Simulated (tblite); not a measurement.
# C3H7NSi (SMILES N[SiH2]C1=CC1) at GFN2-xTB

What is the electronic atomisation energy of C3H7NSi at GFN2-xTB? 

The calculation is run with tblite 0.8.0.

18 further runs of the same task are left out: 18 set aside as unsound or not needed.

**1. The system as given**

C3H7NSi: 12 atoms, total charge 0, spin state singlet. As SMILES, `N[SiH2]C1=CC1`. Geometry: relaxed at GFN2-xTB. This is one conformer, not always the lowest.

Bond lengths: N1–Si2 1.724 Å, Si2–C3 1.866 Å, C3–C4 1.306 Å, C3–C5 1.520 Å, C4–C5 1.487 Å, N1–H6 1.007 Å, N1–H7 1.008 Å, Si2–H8 1.462 Å, Si2–H9 1.463 Å, C4–H10 1.062 Å, C5–H11 1.086 Å, C5–H12 1.086 Å. Some angles: N1–Si2–C3 114.6°, Si2–C3–C4 153.7°, Si2–C3–C5 143.4°, C4–C3–C5 63.0°, C3–C4–C5 65.6°, C3–C5–C4 51.5°, N1–Si2–H8 105.7°, N1–Si2–H9 105.3°, C3–Si2–H8 108.4°, C3–Si2–H9 108.0°.

**2. Energy and forces at GFN2-xTB**

Input file job.py:

```python
# GFN2-xTB energy and gradient
import json
import numpy as np
from tblite.interface import Calculator

symbols = ["N", "Si", "C", "C", "C", "H", "H", "H", "H", "H", "H", "H"]
numbers = np.array([7, 14, 6, 6, 6, 1, 1, 1, 1, 1, 1, 1])
positions = np.array([  # bohr
    [-0.708893, -1.484437, 4.007580],
    [-1.491126, 0.894861, 1.922966],
    [0.286256, 0.821766, -1.122686],
    [1.787700, 1.780727, -2.830923],
    [0.878874, -0.815228, -3.407176],
    [-1.229607, -3.271154, 3.610189],
    [1.023192, -1.484361, 4.798752],
    [-0.893179, 3.256697, 3.227029],
    [-4.172402, 0.520185, 1.359318],
    [2.921781, 3.290448, -3.512812],
    [2.152568, -2.411177, -3.205864],
    [-0.555164, -1.098309, -4.846392],
])

calculator = Calculator("GFN2-xTB", numbers, positions, charge=0, uhf=0)
calculator.set("accuracy", 0.1)
calculator.add("spin-polarization", 1.0)
res = calculator.singlepoint()

print(f"Energy: {res.get('energy') * 627.5095:.8f} kcal/mol")
eps = np.atleast_2d(res.get("orbital-energies")) * 27.211386
occ = np.atleast_2d(res.get("orbital-occupations"))
filled = occ.sum(axis=0) if eps.shape[0] == 1 else occ[0]
homo = np.nonzero(filled > 0.5)[0].max()
print(f"HOMO {eps[0, homo]:.4f} eV")
if homo + 1 < eps.shape[1]:
    print(f"LUMO {eps[0, homo + 1]:.4f} eV, gap {eps[0, homo + 1] - eps[0, homo]:.4f} eV")
mu = res.get("dipole") * 2.541746
print(f"Dipole moment: {np.linalg.norm(mu):.4f} D, components " + " ".join(f"{c:.4f}" for c in mu))
q = res.get("charges")
g = res.get("gradient")
print("atom     charge      dE/dx        dE/dy        dE/dz   (Eh/bohr)")
for i, s in enumerate(symbols):
    print(f"{s:<2}{i + 1:<3} {q[i]:9.4f} {g[i, 0]:12.7f} {g[i, 1]:12.7f} {g[i, 2]:12.7f}")
print(f"gradient norm {np.linalg.norm(g):.6f} Eh/bohr")
out = {k: np.asarray(res.get(k)).tolist() for k in ("energy", "gradient", "charges", "dipole", "orbital-energies", "orbital-occupations")}
out.update(symbols=symbols, positions=(positions * 0.529177210903).tolist())
json.dump(out, open("results.json", "w"))
```

Run with:

```
$ python job.py
```

What it wrote:

```text
------------------------------------------------------------
  cycle        total energy    energy error   density error
------------------------------------------------------------
      1     -14.38558698569  -1.4618754E+01   1.6955489E-01
      2     -14.54295827674  -1.5737129E-01   6.5983443E-02
      3     -14.55165692532  -8.6986486E-03   3.8719278E-02
      4     -14.55279201725  -1.1350919E-03   1.0971137E-02
      5     -14.55410601732  -1.3140001E-03   6.9405071E-03
      6     -14.55407068085   3.5336471E-05   2.9487343E-03
      7     -14.55416775719  -9.7076340E-05   1.0340573E-03
      8     -14.55416972025  -1.9630649E-06   8.5343065E-04
      9     -14.55417449386  -4.7736016E-06   3.3095953E-04
     10     -14.55417501537  -5.2151034E-07   5.6796034E-05
     11     -14.55417500520   1.0169718E-08   3.8134028E-05
     12     -14.55417502184  -1.6647320E-08   7.6906835E-06
     13     -14.55417502183   1.7593038E-11   4.7333916E-06
     14     -14.55417502199  -1.6322410E-10   1.3420620E-06
------------------------------------------------------------

 total:                                   0.016 sec
Energy: -9132.88309096 kcal/mol
HOMO -10.2117 eV
LUMO -6.1460 eV, gap 4.0657 eV
Dipole moment: 0.9394 D, components 0.7429 -0.5225 0.2398
atom     charge      dE/dx        dE/dy        dE/dz   (Eh/bohr)
N 1     -0.4106   -0.0002556   -0.0002613   -0.0001863
Si2      0.4630   -0.0000495    0.0000951   -0.0000370
C 3     -0.1062   -0.0000023   -0.0002953   -0.0000906
C 4     -0.0362    0.0003463    0.0004191   -0.0002187
C 5     -0.0596   -0.0001391   -0.0001172    0.0003954
H 6      0.1493   -0.0000039    0.0001582    0.0001419
H 7      0.1466    0.0002862    0.0000557    0.0000671
H 8     -0.0980   -0.0000366   -0.0000420   -0.0000008
H 9     -0.0955    0.0000030   -0.0000170   -0.0000153
H 10     0.0391   -0.0000519   -0.0000360    0.0000721
H 11     0.0030   -0.0000537    0.0000336   -0.0000642
H 12     0.0051   -0.0000431    0.0000069   -0.0000636
gradient norm 0.000985 Eh/bohr
```

Run time: 0.29 s. Hardware: 1 thread of Intel Xeon at 2.70GHz, shared host.

**3. The C atom: a single-point energy at GFN2-xTB**

Input file input.xyz:

```xyz
1

C      0.000000     0.000000     0.000000
```

Input file calc.py:

```python
import json
import numpy as np
from ase.io import read
from tblite.ase import TBLite
from ase.units import Hartree
from ase.units import Debye

molecule = read("input.xyz")
start = molecule.get_positions()

molecule.calc = TBLite(
    method="GFN2-xTB",
    charge=0,
    multiplicity=3,
    accuracy=0.1,
    spin_polarization=1.0,
)
print(f"E: {molecule.get_potential_energy() / Hartree:.6f} Eh")
print(f"Dipole: {np.linalg.norm(molecule.get_dipole_moment()) / Debye:.4f} D")
for a, q in zip(molecule, molecule.get_charges()):
    print(f"{a.symbol}{a.index + 1} {q:+.4f}")
json.dump(dict(energy=molecule.get_potential_energy(), forces=molecule.get_forces().tolist(), dipole=molecule.get_dipole_moment().tolist(), charges=molecule.get_charges().tolist(),
               symbols=molecule.get_chemical_symbols(), start=start.tolist(), final=molecule.positions.tolist()), open("results.json", "w"))
```

Run the same way, it converges to -1.83865 Eh (log not shown).

**4. The H atom: the energy at GFN2-xTB**

Input file script.py:

```python
"""GFN2-xTB single point with ASE"""
import json
import numpy as np
from ase import Atoms
from ase.units import Bohr
from tblite.ase import TBLite
from ase.units import Hartree
from ase.units import Debye

system = Atoms(["H"], positions=Bohr * np.array([
    [0.000000, 0.000000, 0.000000],
]))
start = system.get_positions()

system.calc = TBLite(
    method="GFN2-xTB",
    multiplicity=2,
    accuracy=0.1,
    spin_polarization=1.0,
)
print(f"Potential energy: {system.get_potential_energy() / Hartree:.6f} Eh")
print(f"Dipole: {np.linalg.norm(system.get_dipole_moment()) / Debye:.4f} D")
print("Charges:", np.round(system.get_charges(), 4))
json.dump(dict(energy=system.get_potential_energy(), forces=system.get_forces().tolist(), dipole=system.get_dipole_moment().tolist(), charges=system.get_charges().tolist(),
               symbols=system.get_chemical_symbols(), start=start.tolist(), final=system.positions.tolist()), open("results.json", "w"))
```

Run with:

```
$ python script.py
```

What it wrote:

```text
------------------------------------------------------------
  cycle        total energy    energy error   density error
------------------------------------------------------------
      1    -0.4292952639310  -4.2929526E-01   2.2360680E-01
      2    -0.4292952639310   0.0000000E+00   1.3416408E-01
      3    -0.4292952639310   0.0000000E+00   8.0490398E-06
      4    -0.4292952639310   0.0000000E+00   6.2559861E-15
------------------------------------------------------------

 total:                                   0.001 sec
Potential energy: -0.429295 Eh
Dipole: 0.0000 D
Charges: [0.]
```

Run time: 0.33 s. Hardware: 1 thread of Intel Xeon at 2.70GHz, shared host.

**5. The N atom: a single-point energy at GFN2-xTB**

Input file geom.xyz:

```xyz
1

N      0.000000     0.000000     0.000000
```

Input file job.py:

```python
import json
import numpy as np
from tblite.interface import Calculator
from tblite.interface import symbols_to_numbers

symbols = list(map(str, np.loadtxt("geom.xyz", skiprows=2, usecols=0, dtype=str, ndmin=1)))
numbers = np.array(symbols_to_numbers(symbols))
positions = np.loadtxt("geom.xyz", skiprows=2, usecols=(1, 2, 3), ndmin=2) / 0.52917721

xtb = Calculator("GFN2-xTB", numbers, positions, charge=0, uhf=3)
xtb.set("accuracy", 0.1)
xtb.add("spin-polarization", 1.0)
wfn = xtb.singlepoint()

print(f"total energy: {wfn.get('energy'):.8f} Eh")
eps = np.atleast_2d(wfn.get("orbital-energies")) * 27.211386
occ = np.atleast_2d(wfn.get("orbital-occupations"))
filled = occ.sum(axis=0) if eps.shape[0] == 1 else occ[0]
homo = np.nonzero(filled > 0.5)[0].max()
print(f"HOMO {eps[0, homo]:.4f} eV")
if homo + 1 < eps.shape[1]:
    print(f"LUMO {eps[0, homo + 1]:.4f} eV, gap {eps[0, homo + 1] - eps[0, homo]:.4f} eV")
mu = wfn.get("dipole") * 2.541746
print(f"|mu|: {np.linalg.norm(mu):.4f} D, components " + " ".join(f"{c:.4f}" for c in mu))
q = wfn.get("charges")
print("Charges:", " ".join(f"{s}{i + 1}={c:+.4f}" for i, (s, c) in enumerate(zip(symbols, q))))
out = {k: np.asarray(wfn.get(k)).tolist() for k in ("energy", "gradient", "charges", "dipole", "orbital-energies", "orbital-occupations")}
out.update(symbols=symbols, positions=(positions * 0.529177210903).tolist())
json.dump(out, open("results.json", "w"))
```

Run with:

```
$ python job.py
```

What it wrote:

```text
------------------------------------------------------------
  cycle        total energy    energy error   density error
------------------------------------------------------------
      1     -2.720349161272  -2.7203492E+00   6.5712874E-01
      2     -2.720349161272   0.0000000E+00   3.9427724E-01
      3     -2.720349161272   0.0000000E+00   2.3654269E-05
      4     -2.720349161272   0.0000000E+00   1.7470453E-13
------------------------------------------------------------

 total:                                   0.001 sec
total energy: -2.72034916 Eh
HOMO -14.7496 eV
|mu|: 0.0000 D, components 0.0000 0.0000 0.0000
Charges: N1=+0.0000
```

Wall time 0.33 s (1 thread of Intel Xeon at 2.70GHz, shared host).

**6. The Si atom: the energy at GFN2-xTB**

Input file calc.py:

```python
import json
import numpy as np
from ase import Atoms
from ase.units import Bohr
from tblite.ase import TBLite
from ase.units import Hartree
from ase.units import Debye

atoms = Atoms(["Si"], positions=Bohr * np.array([
    [0.000000, 0.000000, 0.000000],
]))
start = atoms.get_positions()

atoms.calc = TBLite(
    method="GFN2-xTB",
    charge=0,
    multiplicity=3,
    accuracy=0.1,
    spin_polarization=1.0,
    verbosity=0,
)
print(f"Energy: {atoms.get_potential_energy() / Hartree:.6f} Eh")
print(f"Dipole: {np.linalg.norm(atoms.get_dipole_moment()) / Debye:.4f} D")
for a, q in zip(atoms, atoms.get_charges()):
    print(f"{a.symbol}{a.index + 1} {q:+.4f}")
json.dump(dict(energy=atoms.get_potential_energy(), forces=atoms.get_forces().tolist(), dipole=atoms.get_dipole_moment().tolist(), charges=atoms.get_charges().tolist(),
               symbols=atoms.get_chemical_symbols(), start=start.tolist(), final=atoms.positions.tolist()), open("results.json", "w"))
```

Run the same way, it converges to -1.59836 Eh (log not shown).

**7. What came out**

Level: GFN2-xTB.

| quantity | value |
| --- | --- |
| molecule: total energy | -14.55418 Eh |
| molecule: dipole moment | 0.94 D |
| molecule: HOMO energy | -10.21 eV |
| molecule: LUMO energy | -6.15 eV |
| molecule: HOMO–LUMO gap | 4.07 eV |
| molecule: largest force on an atom | 0.030 eV/Å |
| C atom: total energy | -1.83865 Eh |
| C atom: dipole moment | 0.00 D |
| C atom: largest force on an atom | 0.000 eV/Å |
| H atom: total energy | -0.42930 Eh |
| H atom: dipole moment | 0.00 D |
| H atom: largest force on an atom | 0.000 eV/Å |
| N atom: total energy | -2.72035 Eh |
| N atom: dipole moment | 0.00 D |
| N atom: HOMO energy (as the program lists it) | -14.75 eV |
| N atom: largest force on an atom | 0.000 eV/Å |
| Si atom: total energy | -1.59836 Eh |
| Si atom: dipole moment | 0.00 D |
| Si atom: largest force on an atom | 0.000 eV/Å |
| electronic atomisation energy | 46.653 eV |

**Reading.** Taking the molecule apart into free atoms costs 46.65 eV (4501 kJ/mol), before zero-point energy and without spin-orbit coupling. Tight-binding and semi-empirical models aren't fitted to free atoms, so this value can be far from the true one. Mulliken charges (molecule) run from -0.41 on N1 to +0.46 on Si2.
